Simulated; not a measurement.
**Na2N: candidate structures**

2 trial structures of Na2N are relaxed, then compared.

Computed with an electronic-structure code (DFT PBE, scalar-relativistic, plane waves, PAW, unless a step's input says otherwise).

2 further runs of the same task are left out: 2 set aside as unsound or not needed.

## 1. The system as given

It takes space group I4/mcm (No. 140, tetragonal). Conventional cell: a = 6.181 Å, b = 6.181 Å, c = 5.145 Å, α = 90.00°, β = 90.00°, γ = 90.00°. Na (site symmetry m2m) has 4 N at 2.64 Å and 3 Na at 2.92 to 2.95 Å as nearest neighbours. N (site symmetry 422) is surrounded by 2 N at 2.57 Å and 8 Na at 2.64 Å.

Coordinates:

```xyz
6
Lattice="-3.0906 3.0906 2.5726 3.0906 -3.0906 2.5726 3.0906 3.0906 -2.5726" Properties=species:S:1:pos:R:3 pbc="T T T"
Na    1.0323    4.1229    0.0000
Na    2.0584    1.0323    0.0000
Na    2.0584   -1.0323    2.5726
Na    1.0323    2.0584    2.5726
N     0.0000    0.0000    1.2863
N     0.0000    0.0000    3.8590
```

This is candidate A: Cr2B type (I4/mcm, No. 140).

## 2. Probe: one point at the start (candidate A)

input.yaml

```yaml
crystal:
  lattice:
    - [-3.0906244128, 3.0906244128, 2.5726393377]
    - [3.0906244128, -3.0906244128, 2.5726393377]
    - [3.0906244128, 3.0906244128, -2.5726393377]
  atoms:
    - { symbol: Na, position: [0.667, 0.167, 0.834] }
    - { symbol: Na, position: [0.167, 0.333, 0.5] }
    - { symbol: Na, position: [0.333, 0.833, 0.166] }
    - { symbol: Na, position: [0.833, 0.667, 0.5] }
    - { symbol: "N", position: [0.25, 0.25, 0.0] }
    - { symbol: "N", position: [0.75, 0.75, 0.0] }
basis:
  ecutwfc: 420
kpoints:
  mp_grid: { grid: [4, 4, 4] }
hamiltonian:
  xc: pbe
scf:
  occupations: { method: gaussian, width: 0.1 }
  lower_state_search: "off"
output:
  forces: true
  stress: true
  eigenvalues: true
```

Command:

```bash
> dft run input.yaml --threads 1 --pin off --max-ram 2560MiB --backend cpu --events-out ev --progress --plain --runs-dir out
```

The log of the run, cut to the lines that bear on the results:

```text
[...]
SCF converged after 7 iterations
Free energy (F): -6709.349735 eV
[...]
E sigma→0 (E₀):  -6709.337509 eV
Entropy (-TS):   -0.024452 eV (-4.075 meV/atom)
Fermi energy:    4.260181 eV
[...]
--- Forces (eV/Å), atoms counted from 1 ---
  atom   1  Na     0.55873924     0.55873924     0.00000000
  atom   2  Na    -0.55873924     0.55873924    -0.00000000
  atom   3  Na    -0.55873924    -0.55873924    -0.00000000
  atom   4  Na     0.55873924    -0.55873924    -0.00000000
  atom   5  N      0.00000000     0.00000000     0.00000000
  atom   6  N      0.00000000     0.00000000     0.00000000
[...]
--- Stress (GPa, compression-positive) ---
       -6.163113      -0.000000       0.000000
       -0.000000      -6.163113      -0.000000
        0.000000       0.000000       5.961555
  P = ⅓ Tr σ = -2.1216 GPa (-21.216 kbar)
--- Band table (eV; the first three rows and the last of 13) ---
[...]
```

Run time: 2.3 s. Hardware: 1 thread of Arm Neoverse V2, shared host; peak memory 0.32 GiB.

Read-out: pressure -2.1 GPa, largest force 0.79 eV/Å, gap on this mesh none (metal). With stress or forces this large, a rough relaxation on a coarse mesh goes ahead of the careful one.

## 3. Rough relaxation on the coarse mesh (candidate A)

Edit input.yaml of step 2 so:

```diff
@@ -10,4 +10,4 @@
     - { symbol: Na, position: [0.833, 0.667, 0.5] }
-    - { symbol: "N", position: [0.25, 0.25, 0.0] }
-    - { symbol: "N", position: [0.75, 0.75, 0.0] }
+    - { symbol: "N", position: [0.25, 0.25, 0.0], spin: 0.31 }
+    - { symbol: "N", position: [0.75, 0.75, 0.0], spin: 0.31 }
 basis:
@@ -25 +25,9 @@
   eigenvalues: true
+  populations: true
+magnetization:
+  spin_polarized: true
+relax:
+  adjacent_minimum: "off"
+  f_tol: 0.04
+  max_steps: 70
+  cell: { stress_tol: 0.4 }
```

Command:

```bash
> dft run input.yaml --threads 1 --pin off --max-ram 2560MiB --backend cpu --events-out ev --progress --plain --runs-dir out
```

The log of the run:

```text
Warning: RAYON_NUM_THREADS=1 ignored (pool sized by the plan → 1); use --threads N
Engine: dft, aarch64-unknown-linux-gnu
Pseudopotentials: kind: paw
Pseudopotential: Na, paw, valence charge 9, recommended cutoff 420 eV (normal), Na.paw
Pseudopotential: N, paw, valence charge 5, recommended cutoff 420 eV (normal), N.paw
Functional definition: PBE
  parameter kappa = 0.804
  parameter beta = 0.06672455060314922
  exchange = pbe_x(kappa = kappa, mu = beta*pi^2/3)
  correlation = pbe_c(beta = beta)
Crystal: 6 atoms, lattice volume = 98.295 Å³
Basis set: ecut = 420 eV, 1945 PW (Γ), exchange–correlation on 72×72×72 points (8 copies of the dense FFT grid, shifted against one another)
Bands: 30, of which v1, the nominal top of the filled ones, is band 23 counted from 1 (22 counted from 0)
Symmetry: 16 space group operations
Space group: I4/mcm (ITA 140), of the structure as read, at distance tolerance 4.6e-5 Å
Magnetic group: BNS 140.541 (UNI 1201), of the structure as read, at distance tolerance 4.6e-5 Å
k-points: 13 of 64
Non-local potential: Na, projectors of the file, l = 0: 3, l = 1: 2, l = 2: 1
Non-local potential: N, projectors of the file, l = 0: 2, l = 1: 2, l = 2: 1
PAW form: soft (Blöchl's): semilocal exchange-correlation on the pseudo side does not see the compensation charge
PAW one-centre angular grid: Na, 110 points (default); XC on 64 Gauss nodes
PAW one-centre angular grid: N, 110 points (default); XC on 64 Gauss nodes
Initial density: superposition of atomic densities (chi_scale 0.1, normalization cell, long waves kept (reshape's long-wave potential 0.03 eV rms))
Starting moments: Σ|m| = 0.62 μB on 2 of 6 sites
Initial wavefunctions: pseudopotential atomic-orbital guess
Functional: x = pbe(κ = 0.804, μ = 0.2195149727645171), c = pbe(β = 0.06672455060314922)
SCF iter   1: F=—  HF=-6710.857347 eV  |F-HF|=—  |Δ(HF+E_count)|=         —  Δρ=4.36e-2 (↑4.36e-2 ↓4.05e-2)  dr2=6.82e0  dr2_m=4.70e-3  M=0.454 μB ∫|m|=0.528 μB  β_m=0.30  ethr=3.10e-3  ⟨swp⟩=6.0  Hψ=3349  notcnv=0
preconditioner: auto → Kerker (q_TF=auto, 2.404 Å⁻¹)  [metal: Δε(μ)=0.018 eV  Ē_g=7.937 eV  σ=0.100 eV  W_gap=0.10  n_scr=16 (ndim 8)  ℏωp=14.0 eV  f_vac=0.000  D(μ)=4.53/eV (n_scr^D=46)]
spin=Collinear: Kerker preconditioning applied to the charge; magnetization (m = ρ↑ − ρ↓) channel mixes plain (no charge-response kernel on spin).
SCF iter   2: F=—  HF=-6709.689608 eV  |F-HF|=—  |Δ(HF+E_count)|=    1.17e0  Δρ=2.34e-2 (↑1.82e-2 ↓2.34e-2)  dr2=1.25e0  dr2_m=1.24e-2  M=0.709 μB ∫|m|=0.735 μB  β_m=1.00  ethr=3.10e-3  ⟨swp⟩=2.2  Hψ=1326  notcnv=0  defer=35
SCF iter   3: F=—  HF=-6709.438573 eV  |F-HF|=—  |Δ(HF+E_count)|=   2.51e-1  Δρ=1.11e-2 (↑9.77e-3 ↓1.11e-2)  dr2=3.71e-1  dr2_m=1.44e-3  M=0.589 μB ∫|m|=0.702 μB  β_m=0.30  ethr=2.73e-3  ⟨swp⟩=2.2  Hψ=1050  notcnv=0  defer=35
SCF iter   4: F=—  HF=-6709.367352 eV  |F-HF|=—  |Δ(HF+E_count)|=   7.12e-2  Δρ=6.35e-3 (↑5.46e-3 ↓6.35e-3)  dr2=5.61e-2  dr2_m=1.33e-3  M=0.550 μB ∫|m|=0.670 μB  β_m=0.30  ethr=8.07e-4  ⟨swp⟩=2.3  Hψ=1488  notcnv=0  defer=36
SCF iter   5: F=—  HF=-6709.364242 eV  |F-HF|=—  |Δ(HF+E_count)|=   3.11e-3  Δρ=3.33e-3 (↑3.20e-3 ↓3.33e-3)  dr2=3.23e-2  dr2_m=4.18e-4  M=0.550 μB ∫|m|=0.676 μB  β_m=1.00  ethr=1.22e-4  ⟨swp⟩=1.0  Hψ=799  notcnv=0  defer=36
SCF iter   6: F=—  HF=-6709.368401 eV  |F-HF|=—  |Δ(HF+E_count)|=   4.16e-3  Δρ=1.21e-3 (↑1.18e-3 ↓1.21e-3)  dr2=4.77e-3  dr2_m=2.16e-5  M=0.533 μB ∫|m|=0.681 μB  β_m=0.30  ethr=7.02e-5  ⟨swp⟩=3.0  Hψ=1456  notcnv=0  defer=36
SCF iter   7: F=—  HF=-6709.367621 eV  |F-HF|=—  |Δ(HF+E_count)|=   7.81e-4  Δρ=6.24e-4 (↑6.24e-4 ↓6.05e-4)  dr2=1.73e-3  dr2_m=2.13e-5  M=0.537 μB ∫|m|=0.689 μB  β_m=1.00  ethr=1.04e-5  ⟨swp⟩=1.4  Hψ=943  notcnv=0  defer=36
SCF iter   8: F=—  HF=-6709.367733 eV  |F-HF|=—  |Δ(HF+E_count)|=   1.12e-4  Δρ=8.33e-4 (↑4.60e-4 ↓8.33e-4)  dr2=6.17e-4  dr2_m=6.53e-5  M=0.541 μB ∫|m|=0.703 μB  β_m=1.00  ethr=3.77e-6  ⟨swp⟩=3.0  Hψ=1444  notcnv=0  defer=36
SCF iter   9: F=—  HF=-6709.367744 eV  |F-HF|=—  |Δ(HF+E_count)|=   1.09e-5  Δρ=1.64e-4 (↑1.64e-4 ↓1.45e-4)  dr2=2.72e-5  dr2_m=1.16e-5  M=0.542 μB ∫|m|=0.711 μB  β_m=1.00  ethr=1.34e-6  ⟨swp⟩=2.7  Hψ=1293  notcnv=0  defer=36
SCF iter  10: F=—  HF=-6709.367794 eV  |F-HF|=—  |Δ(HF+E_count)|=   5.04e-5  Δρ=1.03e-4 (↑1.03e-4 ↓1.02e-4)  dr2=2.17e-5  dr2_m=3.76e-6  M=0.542 μB ∫|m|=0.715 μB  β_m=1.00  ethr=5.91e-8  ⟨swp⟩=2.0  Hψ=888  notcnv=0  defer=36
SCF iter  11: F=—  HF=-6709.367830 eV  |F-HF|=—  |Δ(HF+E_count)|=   3.60e-5  Δρ=1.25e-4 (↑9.07e-5 ↓1.25e-4)  dr2=2.08e-5  dr2_m=8.83e-7  M=0.541 μB ∫|m|=0.717 μB  β_m=0.30  ethr=4.73e-8  ⟨swp⟩=2.9  Hψ=1331  notcnv=0  defer=36
Mixer restart at iter 11: flushing history
spin-set hold released at iteration 11 (site moments contracting): the magnetisation degrees of freedom join the quasi-Newton model from the next iteration; the mixer history was flushed
SCF iter  12: F=—  HF=-6709.367843 eV  |F-HF|=—  |Δ(HF+E_count)|=   1.23e-5  Δρ=8.46e-5 (↑6.67e-5 ↓8.46e-5)  dr2=9.25e-6  dr2_m=7.19e-7  M=0.542 μB ∫|m|=0.718 μB  β_m=0.64  ethr=4.52e-8  ⟨swp⟩=1.0  Hψ=744  notcnv=0  defer=36
SCF iter  13: F=—  HF=-6709.367859 eV  |F-HF|=—  |Δ(HF+E_count)|=   1.59e-5  Δρ=3.64e-5 (↑3.64e-5 ↓2.20e-5)  dr2=9.73e-7  dr2_m=6.35e-7  M=0.543 μB ∫|m|=0.720 μB  β_m=0.76  ethr=2.01e-8  ⟨swp⟩=2.0  Hψ=930  notcnv=0  defer=36
SCF iter  14: F=—  HF=-6709.367860 eV  |F-HF|=—  |Δ(HF+E_count)|=   1.17e-6  Δρ=2.82e-5 (↑1.52e-5 ↓2.82e-5)  dr2=5.07e-7  dr2_m=3.79e-7  M=0.543 μB ∫|m|=0.722 μB  β_m=0.88  ethr=2.12e-9  ⟨swp⟩=2.0  Hψ=877  notcnv=0  defer=36
iter 15 did not close the SCF: its close was put off for a magnetic moment that had not settled (scf_convergence_deferred on its scf_iter line)
SCF iter  15: F=-6709.367860 eV  HF=-6709.367860 eV  |F-HF|=6.57e-9  |Δ(HF+E_count)|=   6.68e-7  Δρ=9.88e-6 (↑9.88e-6 ↓9.29e-6)  dr2=3.71e-8  dr2_m=5.95e-8  M=0.544 μB ∫|m|=0.723 μB  β_m=0.84  ethr=2.17e-10  ⟨swp⟩=7.2  Hψ=3374  notcnv=0
iter 16 did not close the SCF: its close was put off for a magnetic moment that had not settled (scf_convergence_deferred on its scf_iter line)
SCF iter  16: F=-6709.367861 eV  HF=-6709.367860 eV  |F-HF|=1.05e-8  |Δ(HF+E_count)|=   8.73e-8  Δρ=8.22e-6 (↑2.78e-6 ↓8.22e-6)  dr2=2.78e-8  dr2_m=2.46e-8  M=0.544 μB ∫|m|=0.724 μB  β_m=0.92  ethr=8.06e-11  ⟨swp⟩=1.8  Hψ=2333  notcnv=0
iter 17 did not close the SCF: its close was put off for a magnetic moment that had not settled (scf_convergence_deferred on its scf_iter line)
SCF iter  17: F=-6709.367861 eV  HF=-6709.367861 eV  |F-HF|=1.96e-9  |Δ(HF+E_count)|=   4.84e-8  Δρ=2.95e-6 (↑1.50e-6 ↓2.95e-6)  dr2=4.59e-9  dr2_m=4.12e-9  M=0.544 μB ∫|m|=0.724 μB  β_m=0.96  ethr=6.04e-11  ⟨swp⟩=1.9  Hψ=2032  notcnv=0
SCF iter  18: F=-6709.367861 eV  HF=-6709.367861 eV  |F-HF|=1.73e-10  |Δ(HF+E_count)|=   9.19e-9  Δρ=5.36e-7 (↑5.16e-7 ↓5.36e-7)  dr2=7.15e-10  dr2_m=1.42e-10  M=0.544 μB ∫|m|=0.724 μB  ethr=9.99e-12  ⟨swp⟩=1.0  Hψ=1871  notcnv=0
SCF 1 converged in 18 iterations: F = -6709.367861 eV  dr2 = 7.15e-10
relax step   1: F+E_penalty+E_count = -6709.36786055 eV  Δ(F+E_penalty+E_count) = +0.000e0 eV  max|allowed force component| = 5.581e-1 eV/Å  Δτ_max = 0.0000 Å  P = -2.146 GPa  Ω = 98.295 Å³  (18 SCF iters, dr2 threshold 1.00e-7 eV, accepted)
[... from here on, the SCF cycles and remarks between the steps are left out ...]
relax step   2: F+E_penalty+E_count = -6710.02588415 eV  Δ(F+E_penalty+E_count) = -6.580e-1 eV  max|allowed force component| = 2.526e-1 eV/Å  Δτ_max = 0.1557 Å  P = -0.971 GPa  Ω = 96.503 Å³  energy of the carried Pulay correction = +2.071e-3 eV  (10 SCF iters, dr2 threshold 6.00e-7 eV, accepted)
relax step   3: F+E_penalty+E_count = -6710.24890710 eV  Δ(F+E_penalty+E_count) = -2.230e-1 eV  max|allowed force component| = 1.096e-1 eV/Å  Δτ_max = 0.1119 Å  P = +0.551 GPa  Ω = 93.778 Å³  energy of the carried Pulay correction = +5.295e-3 eV  (10 SCF iters, dr2 threshold 6.00e-7 eV, accepted)
relax step   4: F+E_penalty+E_count = -6710.28539883 eV  Δ(F+E_penalty+E_count) = -3.649e-2 eV  max|allowed force component| = 5.932e-2 eV/Å  Δτ_max = 0.0823 Å  P = -0.057 GPa  Ω = 96.042 Å³  energy of the carried Pulay correction = +2.610e-3 eV  (8 SCF iters, dr2 threshold 6.00e-7 eV, accepted)
relax step   5: F+E_penalty+E_count = -6710.30173870 eV  Δ(F+E_penalty+E_count) = -1.634e-2 eV  max|allowed force component| = 2.241e-2 eV/Å  Δτ_max = 0.0837 Å  P = -0.069 GPa  Ω = 96.903 Å³  energy of the carried Pulay correction = +1.605e-3 eV  (8 SCF iters, dr2 threshold 2.20e-7 eV, accepted)
relax step   6: F+E_penalty+E_count = -6710.30536990 eV  Δ(F+E_penalty+E_count) = -3.631e-3 eV  max|allowed force component| = 9.109e-3 eV/Å  Δτ_max = 0.0501 Å  P = -0.040 GPa  Ω = 97.213 Å³  energy of the carried Pulay correction = +1.246e-3 eV  (9 SCF iters, accepted)
relax step   7: F+E_penalty+E_count = -6710.31852096 eV  Δ(F+E_penalty+E_count) = -1.315e-2 eV  max|allowed force component| = 8.978e-3 eV/Å  Δτ_max = 0.0000 Å  P = +0.135 GPa  Ω = 97.213 Å³  stress off target by 5.39e-1 GPa  SCF on the basis re-selected at this cell (its energy is not comparable with the rows above)  (7 SCF iters)
relax step   8: F+E_penalty+E_count = -6710.32054151 eV  Δ(F+E_penalty+E_count) = -2.021e-3 eV  max|allowed force component| = 3.069e-3 eV/Å  Δτ_max = 0.0449 Å  P = +0.063 GPa  Ω = 97.670 Å³  energy of the carried Pulay correction = -4.971e-4 eV  (6 SCF iters, dr2 threshold 6.00e-7 eV, accepted)
relax step   9: F+E_penalty+E_count = -6710.32102762 eV  Δ(F+E_penalty+E_count) = -4.861e-4 eV  max|allowed force component| = 3.016e-3 eV/Å  Δτ_max = 0.0000 Å  P = +0.072 GPa  Ω = 97.670 Å³  stress off target by 1.09e-1 GPa  SCF on the basis re-selected at this cell (its energy is not comparable with the rows above)  (5 SCF iters)
basis re-selected at this cell: Δ(F+E_penalty+E_count) = -4.861e-4 eV, ΔP = +0.009 GPa vs the last step (what re-selecting the basis moved, of the pressure what is left beyond the Pulay correction that the steps carried, after the strain that the cell walked since its last selection, with what the two solves' SCF thresholds leave and, on support functions, any second-order correction that the steps lacked; it is no measure of the basis error at this ecutwfc). This SCF's stress stands 1.09e-1 GPa from its target on what of the cell is left free (relax.cell.stress_tol is 4.00e-1 GPa) and its largest allowed force component is 3.02e-3 eV/Å (relax.f_tol is 4.00e-2 eV/Å): within both
SCF converged after 5 iterations
Magnetization: 0.4982 μB (23.2491 up, 22.7509 down)
Absolute magnetization: 0.6430 μB (∫|ρ↑−ρ↓|, with the PAW one-centre terms)
Spin contamination: 0.0110 ħ² per cell (⟨S²⟩ above its minimum at these occupations)
Per-site moments (μB) at R_I (Å): [(-0.0020390780560426086, 1.0392327010220013), (-0.00203907805604271, 1.0392327010220015), (-0.0020390780560426455, 1.0392327010220013), (-0.0020390780560426217, 1.0392327010220013), (0.24969609719278352, 1.0392327010220013), (0.24969609719278335, 1.0392327010220013)]
Free energy (F): -6710.321028 eV
Harris-Foulkes:  -6710.321027 eV  (|F-HF|=1.81e-7)
Internal energy: -6710.305091 eV  (E = F + TS)
E sigma→0 (E₀):  -6710.313059 eV
Entropy (-TS):   -0.015937 eV (-2.656 meV/atom)
Fermi energy:    3.845079 eV
--- Per-component energies (eV) ---
  E_band       = -842.274341
  E_kinetic    = 732.876987
  E_local      = -5419.738619  (includes V_loc(G=0)·N_el)
  E_nonlocal   = 554.272140
  E_hartree    = 1917.304329
  E_xc         = -274.434336
  E_vxc        = -350.727901  (∫ρ·V_xc dr)
  E_paw        = -1304.344924  (= ΣΔE_a)
  E_vpaw       = -193.565063  (= ΣTr[D̂ρ^β])
  E_aug_tail   = -0.000068  (compensation charges beyond the density's cutoff)
  E_ewald      = -2916.240601
  E_smearing   = -0.015937  (= −TS)
  E_closure    = -0.000000  (closes the sum)
  Σ components = -6710.321028   (vs F -6710.321028, Δ=0.00e0)
--- Forces (eV/Å), atoms counted from 1 ---
  atom   1  Na     0.00301568     0.00301568     0.00000000
  atom   2  Na    -0.00301568     0.00301568    -0.00000000
  atom   3  Na    -0.00301568    -0.00301568     0.00000000
  atom   4  Na     0.00301568    -0.00301568    -0.00000000
  atom   5  N      0.00000000     0.00000000     0.00000000
  atom   6  N      0.00000000     0.00000000     0.00000000
  max |Σ_I F_I| component: 4.34e-19 eV/Å
--- Stress (GPa, compression-positive) ---
        0.108608       0.000000       0.000000
        0.000000       0.108608       0.000000
       -0.000000       0.000000      -0.002020
  P = ⅓ Tr σ = 0.0717 GPa (0.717 kbar)
--- Band table (eV; the first three rows and the last of 26) ---
  k-point 0 ↑: bands = ["-47.3291", "-47.2972", "-47.2961", "-47.2961", "-19.4542", "-19.3958", "-19.3958", "-19.3129", "-19.3129", "-19.2563", "-19.2341", "-19.1354", "-19.1215", "-19.1215", "-19.1030", "-19.0271", "-8.3239", "-7.3183", "2.0504", "3.0247", "3.0247", "3.2494", "3.2494", "3.9963", "5.2513", "8.9453", "9.7486", "11.5357", "11.5357", "11.8996"]
[... 3 lines left out ...]
--- Relaxed structure (7 steps of the walk, 7 accepted, 2 SCFs on fresh bases) ---
  F+E_penalty+E_count = -6710.32102762 eV   max|allowed force component| = 3.016e-3 eV/Å   (the final SCF, on the basis selected at the relaxed cell)
  cell:  # Å, volume = 97.6695 Å³
    - [-2.9114987682609144, 2.9114987682609144, 2.8804870039550514]
    - [2.9114987682609144, -2.9114987682609144, 2.8804870039550514]
    - [2.9114987682609144, 2.9114987682609144, -2.8804870039550514]
  atoms:
    - { symbol: Na, position: [0.7274706950014919, 0.22747069500149178, 0.9549413900029836] }
    - { symbol: Na, position: [0.2274706950014918, 0.27252930499850825, 0.5] }
    - { symbol: Na, position: [0.27252930499850825, 0.7725293049985081, 0.04505860999701636] }
    - { symbol: Na, position: [0.7725293049985081, 0.7274706950014919, 0.5] }
    - { symbol: N, position: [0.25, 0.25, -1.1225715223062047e-18] }
    - { symbol: N, position: [0.75, 0.75, -1.1225715223062047e-18] }
--- Löwdin populations: 6 sites ---
  site symbol       q [e]    m [muB]
     0     Na      8.3797    -0.0212
     1     Na      8.3797    -0.0212
     2     Na      8.3797    -0.0212
     3     Na      8.3797    -0.0212
     4      N      6.1246     0.2966
     5      N      6.1246     0.2966
  spilling = 0.005046 (of n_electrons = 46.000000)
```

Wall time 47 s (1 thread of Arm Neoverse V2, shared host); peak memory 0.36 GiB.

Step by step:

```csv
step,energy from step 1 (eV/cell),largest force component (eV/Å),pressure (GPa),volume (Å³)
1,0.0000,0.5581,-2.15,98.29
2,-0.6580,0.2526,-0.97,96.50
3,-0.8810,0.1096,0.55,93.78
4,-0.9175,0.0593,-0.06,96.04
5,-0.9339,0.0224,-0.07,96.90
6,-0.9375,0.0091,-0.04,97.21
7,-0.9507,0.0090,0.13,97.21
8,-0.9527,0.0031,0.06,97.67
9,-0.9532,0.0030,0.07,97.67
```

Step 1 is the start. Steps 7, 9 each repeat the geometry before them on a plane-wave basis chosen anew, so the energy can jump there without any move.

Lengths and angles in the start's conventional setting:

|  | before | after | change |
| --- | --- | --- | --- |
| a (Å) | 6.181 | 5.823 | -5.8 % |
| b (Å) | 6.181 | 5.823 | -5.8 % |
| c (Å) | 5.145 | 5.761 | +12.0 % |
| volume (Å³/atom) | 16.38 | 16.28 | -0.6 % |
| shortest distance (Å) | 2.573 | 2.519 | -2.1 % |
| space group (0.01 Å) | I4/mcm | I4/mcm | same |

Forces and stress were held to the start's 16 operations: a distortion of lower symmetry was not tested.

Per atom:

```
atom  moment in the atom's sphere (μB)  Löwdin electrons
 Na1                              0.00              8.38
 Na2                              0.00              8.38
 Na3                              0.00              8.38
 Na4                              0.00              8.38
  N5                              0.25              6.12
  N6                              0.25              6.12
```

The Löwdin counts miss 0.23 of the 46 electrons, which the atomic orbitals do not span, so they are no charges.

(Part 1 of 3 ends here.)
